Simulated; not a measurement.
**SnGe2Te3: further runs on a relaxed guess**

The task, for SnGe2Te3: compute bands, density of states and charges, tighten the relaxation and test it by its phonons.

Program: an electronic-structure code. Level of theory: DFT PBE, scalar-relativistic, plane waves, PAW. These are calculated values, not measurements.

1 further run of the same task is left out (set aside as unsound or not needed). Runs told in other sessions of the task aren't counted.

## Step 1: Starting point

Symmetry: Cm, No. 8, monoclinic system. Conventional cell: a = 7.778 Å, b = 4.321 Å, c = 10.663 Å, α = 90.00°, β = 91.44°, γ = 90.00°. Around Sn (site symmetry m) lie 6 Te at 3.05 to 3.35 Å. Ge (site symmetry m) is surrounded by 6 Te at 2.85 to 3.30 Å. Around Te (site symmetry m) lie 3 Ge at 2.88 to 3.30 Å and 3 Sn at 3.07 to 3.35 Å. Te (site symmetry m) is surrounded by 3 Ge at 2.85 to 3.26 Å and 3 Sn at 3.05 to 3.33 Å. Te (site symmetry m) is surrounded by 6 Ge at 2.85 to 3.30 Å.

Coordinates:

```cif
data_structure
_symmetry_space_group_name_H-M 'Cm'
_symmetry_Int_Tables_number 8
_cell_length_a 7.7780
_cell_length_b 4.3206
_cell_length_c 10.6625
_cell_angle_alpha 90.000
_cell_angle_beta 91.437
_cell_angle_gamma 90.000
_cell_volume 358.21
loop_
_atom_site_label
_atom_site_type_symbol
_atom_site_symmetry_multiplicity
_atom_site_Wyckoff_symbol
_atom_site_fract_x
_atom_site_fract_y
_atom_site_fract_z
_atom_site_occupancy
Sn1 Sn 2 a 0.48946 0.50000 0.50434 1
Ge1 Ge 2 a 0.31051 0.00000 0.16353 1
Ge2 Ge 2 a 0.14375 0.50000 0.84462 1
Te1 Te 2 a 0.18602 0.50000 0.31490 1
Te2 Te 2 a 0.35205 0.00000 0.67696 1
Te3 Te 2 a 0.01910 0.00000 0.99566 1
```

It is the end of an earlier relaxation with the same method, from a generated guess; it needn't be the stable form of this composition. At a tolerance of 0.02 Å it has space group Cm (No. 8); it has 29.85 Å³/atom, an uncorrected energy of -0.15 eV/atom over the elements.

## Step 2: Electronic structure at the relaxed geometry

The input, input.yaml:

```yaml
crystal:
  lattice:
    - [3.8890065936, -2.1603003246, 0.0071298073]
    - [3.8890065936, 2.1603003246, 0.0071298073]
    - [-0.2869031405, 0.0, 10.6586839059]
  atoms:
    - { symbol: Sn, position: [0.0105419141, 0.0105419141, 0.4956628639] }
    - { symbol: Ge, position: [0.6894925179, 0.6894925179, 0.8364683884] }
    - { symbol: Ge, position: [0.3562482388, 0.3562482388, 0.1553788315] }
    - { symbol: Te, position: [0.3139825179, 0.3139825179, 0.6851027884] }
    - { symbol: Te, position: [0.6479511038, 0.6479511038, 0.3230438781] }
    - { symbol: Te, position: [0.9809040992, 0.9809040992, 0.0043432497] }
basis:
  ecutwfc: 420
kpoints:
  mp_grid: { grid: [10, 10, 4] }
  band_path:
    path:
      - [[0.0, 0.0, 0.0], [-0.32719028, 0.32719028, 0.0]]
      - [[0.32719028, 0.67280972, 0.0], [0.5, 0.5, 0.0], [0.0, 0.0, 0.0], [0.5, 0.5, -0.5], [0.32577836, 0.67422164, -0.5]]
      - [[-0.32577836, 0.32577836, -0.5], [0.0, 0.0, -0.5], [0.0, 0.0, 0.0]]
      - [[0.0, 0.5, -0.5], [0.0, 0.0, 0.0], [0.0, 0.5, 0.0]]
    npoints: 14
hamiltonian:
  xc: pbe
scf:
  occupations: { method: gaussian, width: 0.02 }
  n_extra_bands: 15
output:
  forces: true
  stress: true
  eigenvalues: true
  populations: true
  dos: { projected: true, de: 0.02, nscf_kmesh: { grid: [15, 15, 6] } }
  bader: true
  write_density: true
  write_potential: true
  elf: true
  volumetric_format: npy
```

Run with:

```
$ dft run input.yaml --threads 4 --pin off --max-ram 8192MiB --backend cpu --events-out ev --progress --plain --runs-dir out
```

What it wrote:

```text
Warning: RAYON_NUM_THREADS=4 ignored (pool sized by the plan → 4); use --threads N
scf.n_extra_bands = 15 over 45 filled bands (N_el = 90.0): the run solves 60 bands
Engine: dft, x86_64-unknown-linux-gnu
Pseudopotentials: kind: paw
Pseudopotential: Sn, paw, valence charge 14, recommended cutoff 420 eV (normal), Sn.paw
Pseudopotential: Ge, paw, valence charge 14, recommended cutoff 420 eV (normal), Ge.paw
Pseudopotential: Te, paw, valence charge 16, recommended cutoff 420 eV (normal), Te.paw
Functional definition: PBE
  parameter kappa = 0.804
  parameter beta = 0.06672455060314922
  exchange = pbe_x(kappa = kappa, mu = beta*pi^2/3)
  correlation = pbe_c(beta = beta)
Crystal: 6 atoms, lattice volume = 179.105 Å³
Basis set: ecut = 420 eV, 3525 PW (Γ), exchange–correlation on 60×60×144 points (8 copies of the dense FFT grid, shifted against one another)
Bands: 60, of which v1, the nominal top of the filled ones, is band 45 counted from 1 (44 counted from 0)
Symmetry: 2 space group operations
Space group: Cm (ITA 8), of the structure as read, at distance tolerance 5.6e-5 Å
k-points: 117 of 400 (time reversal used)
Non-local potential: Sn, projectors of the file, l = 0: 2, l = 1: 2, l = 2: 2, l = 3: 2
Non-local potential: Ge, projectors of the file, l = 0: 2, l = 1: 2, l = 2: 3, l = 3: 1
Non-local potential: Te, projectors of the file, l = 0: 2, l = 1: 2, l = 2: 2, l = 3: 2
PAW form: soft (Blöchl's): semilocal exchange-correlation on the pseudo side does not see the compensation charge
PAW one-centre angular grid: Sn, 590 points (default); XC on 64 Gauss nodes
PAW one-centre angular grid: Ge, 590 points (default); XC on 64 Gauss nodes
PAW one-centre angular grid: Te, 590 points (default); XC on 64 Gauss nodes
Initial density: superposition of atomic densities (neutral atoms: chi_scale 0, normalization atom), corrected by the library's trained network
Initial wavefunctions: pseudopotential atomic-orbital guess
Functional: x = pbe(κ = 0.804, μ = 0.2195149727645171), c = pbe(β = 0.06672455060314922)
SCF iter   1: F=—  HF=-35554.948457 eV  |F-HF|=—  |Δ(HF+E_count)|=         —  Δρ=1.45e-3  dr2=5.54e-3  ethr=1.77e-3  ⟨swp⟩=6.8  Hψ=28874  notcnv=0  defer=337
preconditioner: auto → Resta (q_TF=auto, 2.433 Å⁻¹)  ε∞=3.5  [insulator: Δε(μ)=0.494 eV  Ē_g=9.614 eV  σ=0.020 eV  W_gap=1.00  n_scr=46 (ndim 8)  ℏωp=15.2 eV  f_vac=0.010  D(μ)=0.00/eV (n_scr^D=0)  ε∞_Penn≈3.5]
SCF iter   2: F=—  HF=-35554.944411 eV  |F-HF|=—  |Δ(HF+E_count)|=   4.05e-3  Δρ=6.88e-4  dr2=9.48e-4  ethr=6.16e-6  ⟨swp⟩=3.0  Hψ=16891  notcnv=0  defer=967
SCF iter   3: F=—  HF=-35554.944534 eV  |F-HF|=—  |Δ(HF+E_count)|=   1.22e-4  Δρ=2.51e-4  dr2=3.03e-4  ethr=1.05e-6  ⟨swp⟩=2.0  Hψ=8397  notcnv=0  defer=967
SCF iter   4: F=—  HF=-35554.944559 eV  |F-HF|=—  |Δ(HF+E_count)|=   2.53e-5  Δρ=1.08e-4  dr2=2.62e-5  ethr=3.37e-7  ⟨swp⟩=2.0  Hψ=6771  notcnv=0  defer=967
SCF iter   5: F=—  HF=-35554.944612 eV  |F-HF|=—  |Δ(HF+E_count)|=   5.33e-5  Δρ=4.79e-5  dr2=3.85e-6  ethr=2.91e-8  ⟨swp⟩=2.0  Hψ=8416  notcnv=0  defer=967
SCF iter   6: F=—  HF=-35554.944616 eV  |F-HF|=—  |Δ(HF+E_count)|=   3.55e-6  Δρ=1.21e-5  dr2=2.80e-7  ethr=4.28e-9  ⟨swp⟩=2.2  Hψ=8603  notcnv=0  defer=967
SCF iter   7: F=-35554.944616 eV  HF=-35554.944616 eV  |F-HF|=2.60e-8  |Δ(HF+E_count)|=   2.85e-7  Δρ=4.54e-6  dr2=6.34e-8  ethr=1.11e-10  ⟨swp⟩=17.8  Hψ=55771  notcnv=0
SCF 1 converged in 7 iterations: F = -35554.944616 eV  dr2 = 6.34e-8
NSCF: frozen V_eff on 130 k-points
NSCF: frozen V_eff on 368 k-points
SCF converged after 7 iterations
Free energy (F): -35554.944616 eV
Harris-Foulkes:  -35554.944616 eV  (|F-HF|=2.60e-8)
Internal energy: -35554.944616 eV  (E = F + TS)
E sigma→0 (E₀):  -35554.944616 eV
Fermi energy:    8.846396 eV
--- Per-component energies (eV) ---
  E_band       = -1194.785661
  E_kinetic    = 943.151967
  E_local      = -9552.591501  (includes V_loc(G=0)·N_el)
  E_nonlocal   = -136.256855
  E_hartree    = 5091.705098
  E_xc         = -905.446295
  E_vxc        = -535.306890  (∫ρ·V_xc dr)
  E_paw        = -22149.783055  (= ΣΔE_a)
  E_vpaw       = -2097.199191  (= ΣTr[D̂ρ^β])
  E_aug_tail   = 0.000062  (compensation charges beyond the density's cutoff)
  E_ewald      = -8845.724039
  E_smearing   = -0.000000  (= −TS)
  E_closure    = 0.000000  (closes the sum)
  Σ components = -35554.944616   (vs F -35554.944616, Δ=0.00e0)
--- Forces (eV/Å), atoms counted from 1 ---
  atom   1  Sn     0.00056420     0.00000000     0.00784519
  atom   2  Ge     0.00027608     0.00000000    -0.00155259
  atom   3  Ge    -0.00917096     0.00000000    -0.00380775
  atom   4  Te    -0.00357669     0.00000000    -0.00260568
  atom   5  Te     0.00846107    -0.00000000     0.00531344
  atom   6  Te     0.00343907     0.00000000    -0.00518954
  max |Σ_I F_I| component: 7.23e-6 eV/Å
--- Stress (GPa, compression-positive) ---
        0.039220       0.000000       0.004521
        0.000000       0.000183       0.000000
        0.004521       0.000000       0.014160
  P = ⅓ Tr σ = 0.0179 GPa (0.179 kbar)
--- Band table (eV; the first three rows and the last of 117) ---
  k-point 0: bands = ["-28.1912", "-28.1887", "-28.1819", "-28.1763", "-28.1739", "-28.1589", "-28.1574", "-28.1429", "-28.1387", "-28.1367", "-28.1335", "-28.1308", "-28.1287", "-28.1177", "-28.1150", "-16.1847", "-16.1840", "-16.1810", "-16.1798", "-16.1781", "-16.1764", "-16.1742", "-16.1738", "-16.1736", "-16.1703", "-12.9177", "-12.9103", "-12.9067", "-12.9014", "-12.8974", "-4.0280", "-3.1585", "-2.9409", "0.9250", "1.2835", "3.7313", "6.7518", "6.7785", "6.8178", "6.8361", "6.9301", "7.1061", "7.2454", "7.8917", "8.3509", "9.6842", "9.7718", "9.9890", "10.0078", "10.1404", "10.2872", "11.5531", "11.9605", "11.9723", "14.1917", "14.3678", "14.4454", "15.0397", "15.1843", "15.8410"]
  k-point 1: bands = ["-28.1912", "-28.1887", "-28.1819", "-28.1763", "-28.1739", "-28.1589", "-28.1574", "-28.1429", "-28.1387", "-28.1367", "-28.1335", "-28.1308", "-28.1287", "-28.1177", "-28.1150", "-16.1847", "-16.1840", "-16.1810", "-16.1798", "-16.1781", "-16.1764", "-16.1742", "-16.1738", "-16.1736", "-16.1703", "-12.9177", "-12.9103", "-12.9067", "-12.9014", "-12.8974", "-3.9758", "-3.4229", "-2.6740", "0.4315", "1.9340", "3.4637", "6.7578", "6.7705", "6.7878", "6.8308", "7.0491", "7.1450", "7.2468", "7.8107", "8.4544", "9.3191", "9.5598", "9.7895", "10.3234", "10.6303", "10.6661", "11.4139", "11.7583", "11.7803", "13.8891", "14.3640", "14.4094", "14.4961", "15.0367", "15.3850"]
  k-point 2: bands = ["-28.1912", "-28.1887", "-28.1819", "-28.1763", "-28.1739", "-28.1589", "-28.1574", "-28.1429", "-28.1387", "-28.1367", "-28.1335", "-28.1308", "-28.1287", "-28.1177", "-28.1150", "-16.1847", "-16.1840", "-16.1810", "-16.1798", "-16.1781", "-16.1764", "-16.1742", "-16.1738", "-16.1736", "-16.1703", "-12.9177", "-12.9103", "-12.9067", "-12.9014", "-12.8974", "-3.8893", "-3.6130", "-2.5099", "0.1692", "2.5934", "2.9542", "6.7624", "6.7649", "6.7787", "6.8243", "7.1001", "7.2482", "7.2483", "7.7180", "8.5846", "9.0946", "9.4034", "9.6787", "10.7746", "10.9703", "11.1381", "11.3051", "11.3536", "11.3563", "13.6765", "14.2186", "14.5057", "14.5352", "14.6688", "14.7880"]
  k-point 116: bands = ["-28.1915", "-28.1886", "-28.1812", "-28.1759", "-28.1738", "-28.1589", "-28.1575", "-28.1433", "-28.1378", "-28.1360", "-28.1338", "-28.1306", "-28.1281", "-28.1170", "-28.1151", "-16.1852", "-16.1849", "-16.1824", "-16.1797", "-16.1786", "-16.1752", "-16.1740", "-16.1731", "-16.1721", "-16.1699", "-12.9242", "-12.9101", "-12.9024", "-12.8997", "-12.8942", "-2.8399", "-2.5096", "-2.3933", "0.2922", "0.9645", "1.7087", "4.0308", "4.1435", "5.4941", "5.8198", "5.9097", "6.1630", "7.2509", "7.3006", "8.3358", "9.4705", "9.4899", "9.7440", "11.4777", "11.7175", "12.5935", "12.6709", "13.3409", "13.6008", "14.0557", "14.2472", "16.4759", "18.0469", "18.1949", "18.2516"]
--- Löwdin populations: 6 sites ---
  site symbol       q [e]
     0     Sn     13.8808
     1     Ge     14.0695
     2     Ge     14.0706
     3     Te     15.9570
     4     Te     15.9749
     5     Te     15.8733
  spilling = 0.001932 (of n_electrons = 90.000000)
--- Bader charges: 6 sites ---
  site symbol  charge [e]  shift [e]
     0     Sn      0.6176     0.0000
     1     Ge      0.4032     0.0001
     2     Ge      0.4019     0.0001
     3     Te     -0.5003     0.0000
     4     Te     -0.5203     0.0000
     5     Te     -0.4021     0.0001
  estimated error of the sums over rays = 3.3e-4 e
```

Wall time 2.1 min (4 threads of Intel Xeon Platinum 8488C (Sapphire Rapids), shared host); peak memory 2.4 GiB.

Per atom:

| atom | Löwdin electrons | Bader charge (e) | Bader volume (Å³) |
| --- | --- | --- | --- |
| Sn1 | 13.88 | +0.62 | 26.9 |
| Ge2 | 14.07 | +0.40 | 22.1 |
| Ge3 | 14.07 | +0.40 | 22.1 |
| Te4 | 15.96 | -0.50 | 36.5 |
| Te5 | 15.98 | -0.52 | 36.4 |
| Te6 | 15.87 | -0.40 | 35.0 |

The Löwdin counts miss 0.17 of the 90 electrons, which the atomic orbitals do not span, so they are no charges.

From bands.tsv, the levels nearest the gap at the path's corners, in eV from the valence-band top:

| point | band 42 | band 43 | band 44 | band 45 | band 46 | band 47 | band 48 | band 49 |
| --- | --- | --- | --- | --- | --- | --- | --- | --- |
| Γ | -1.48 | -1.34 | -0.69 | -0.23 | 1.10 | 1.19 | 1.41 | 1.42 |
| C | -2.38 | -1.85 | -1.80 | -1.76 | 2.41 | 2.45 | 2.53 | 2.74 |
| C2 | -2.38 | -1.85 | -1.80 | -1.76 | 2.41 | 2.45 | 2.53 | 2.74 |
| Y2 | -2.20 | -1.90 | -1.27 | -1.06 | 1.92 | 2.01 | 2.03 | 2.20 |
| Γ | -1.48 | -1.34 | -0.69 | -0.23 | 1.10 | 1.19 | 1.41 | 1.42 |
| M2 | -2.42 | -1.33 | -1.28 | -0.25 | 0.89 | 0.91 | 1.16 | 2.89 |
| D | -3.59 | -0.67 | -0.62 | -0.46 | 1.05 | 1.13 | 1.16 | 4.10 |
| D2 | -3.59 | -0.67 | -0.62 | -0.46 | 1.05 | 1.13 | 1.16 | 4.10 |
| A | -1.34 | -1.34 | -0.87 | 0.00 | 0.51 | 0.82 | 1.09 | 2.19 |
| Γ | -1.48 | -1.34 | -0.69 | -0.23 | 1.10 | 1.19 | 1.41 | 1.42 |
| L2 | -2.51 | -1.63 | -1.55 | -0.10 | 0.52 | 0.80 | 1.08 | 3.07 |
| Γ | -1.48 | -1.34 | -0.69 | -0.23 | 1.10 | 1.19 | 1.41 | 1.42 |
| V2 | -2.24 | -2.22 | -1.53 | -1.29 | 1.86 | 1.94 | 1.99 | 2.08 |

Highest filled and lowest empty level along the path:

```
distance (1/Å)  highest filled (eV)  lowest empty (eV)
          0.00                -0.23               1.10
          0.27                -0.82               1.39
          0.54                -0.36               0.99
          0.82                -1.28               1.68
          0.99                -1.66               2.44
          1.13                -0.89               1.47
          1.27                -0.40               0.91
          1.42                -1.00               1.73
          1.63                -0.84               1.59
          1.86                -0.32               1.20
          2.09                -0.05               0.78
          2.32                -0.16               0.90
          2.57                -0.62               1.33
          2.81                -0.51               1.45
          3.05                -0.26               0.91
          3.22                -0.22               0.72
          3.37                -0.44               0.83
          3.51                -0.47               1.00
          3.62                -0.46               1.05
          3.89                -0.64               1.29
          4.16                -0.87               1.07
          4.43                -0.37               0.81
          4.61                -0.02               0.53
          4.70                -0.10               0.68
          4.78                -0.20               0.90
          4.86                -0.23               1.10
          5.05                -0.42               0.76
          5.30                -0.46               0.99
          5.56                -0.32               0.97
          5.80                -0.18               0.93
          6.04                -0.55               1.06
          6.28                -0.60               1.18
          6.52                -1.26               1.83
```

States per cell in windows of 1 eV, from dos.tsv and pdos.tsv (zero at the valence-band top):

```
from  to  total  Sn 5s  Sn 5p  Ge 4s  Ge 4p  Te 5p
  -8  -7   2.52   0.37   0.02   1.30   0.04   0.54
  -7  -6   1.68   0.80   0.01   0.28   0.03   0.35
  -6  -5   0.27   0.08   0.00   0.08   0.01   0.04
  -5  -4   1.94   0.02   0.23   0.03   0.57   1.05
  -4  -3   3.90   0.04   0.43   0.06   1.01   2.28
  -3  -2   5.00   0.07   0.48   0.11   1.09   3.13
  -2  -1   4.34   0.09   0.37   0.23   0.68   2.84
  -1   0   2.83   0.21   0.18   0.28   0.37   1.70
   0   1   0.54   0.00   0.13   0.01   0.27   0.06
   1   2   4.83   0.04   1.10   0.07   2.25   0.89
   2   3   4.29   0.03   0.83   0.06   1.53   1.16
   3   4   4.28   0.02   0.84   0.03   1.38   1.27
   4   5   3.70   0.01   0.51   0.02   0.98   0.99
   5   6   4.38   0.00   0.32   0.01   0.72   0.72
```

Below -8 eV lie 68 or so more states.

Axes a, b and c in the maps are those of this run's conventional cell (a, b, c = 7.778, 4.321, 10.663 Å).

Density in a lattice plane of the grid's cell (edges 7.78 and 10.66 Å, at 0.000 of the third edge), which holds Sn and Ge and Te.

Ten even steps from '0' (0.02 e/Å³) to '9' (35.12 e/Å³):
```
110000000000000000
000000000000000000
000000000007900000
000000000001100000
000000000000000000
000000320000000000
000000320000000000
000000000000000000
100000000000000000
410000000000000002
100000000000000000
000000000000000000
000000000000220000
000000000001330000
000000000000000000
000001200000000000
000006800000000000
000000000000000000
100000000000000000
430000000000000001
```
Columns run along the first of these edges and rows up along the second, over one cell in 18 and 20 even steps from the bottom left corner. Atoms in the plane (fractional): Sn at (0.99, 0.50), Ge at (0.31, 0.16), Ge at (0.64, 0.84), Te at (0.69, 0.31), Te at (0.35, 0.68), Te at (0.02, 1.00).

ELF in the same plane.

Values, 12 rows by 8 columns:
```
0.46 0.57 0.09 0.03 0.25 0.36 0.47 0.56
0.29 0.12 0.14 0.37 0.37 0.02 0.50 0.11
0.02 0.13 0.62 0.42 0.65 0.45 0.45 0.04
0.11 0.26 0.46 0.01 0.55 0.09 0.05 0.10
0.32 0.34 0.59 0.52 0.50 0.03 0.05 0.27
0.00 0.39 0.11 0.20 0.07 0.09 0.18 0.33
0.36 0.38 0.03 0.02 0.25 0.62 0.63 0.37
0.09 0.06 0.08 0.06 0.66 0.14 0.14 0.57
0.02 0.10 0.37 0.44 0.40 0.46 0.45 0.39
0.21 0.27 0.11 0.17 0.31 0.36 0.33 0.06
0.52 0.65 0.43 0.51 0.12 0.02 0.04 0.60
0.01 0.44 0.26 0.07 0.08 0.13 0.09 0.63
```
Columns run along the first of these edges and rows up along the second, over one cell in 8 and 12 even steps from the bottom left corner. Atoms in the plane (fractional): Sn at (0.99, 0.50), Ge at (0.31, 0.16), Ge at (0.64, 0.84), Te at (0.69, 0.31), Te at (0.35, 0.68), Te at (0.02, 1.00).

Both are smooth fields of the valence electrons: close to the nuclei they are not physical.

Outside the cores ELF peaks at 0.71 beside Te, off the lines to its neighbours, 1.3 Å from Te; 0.69 on the Te–Sn line, 1.3 Å from Te; 0.68 on the Te–Ge line, 1.3 Å from Te.

(Continued in part 2 of 3.)
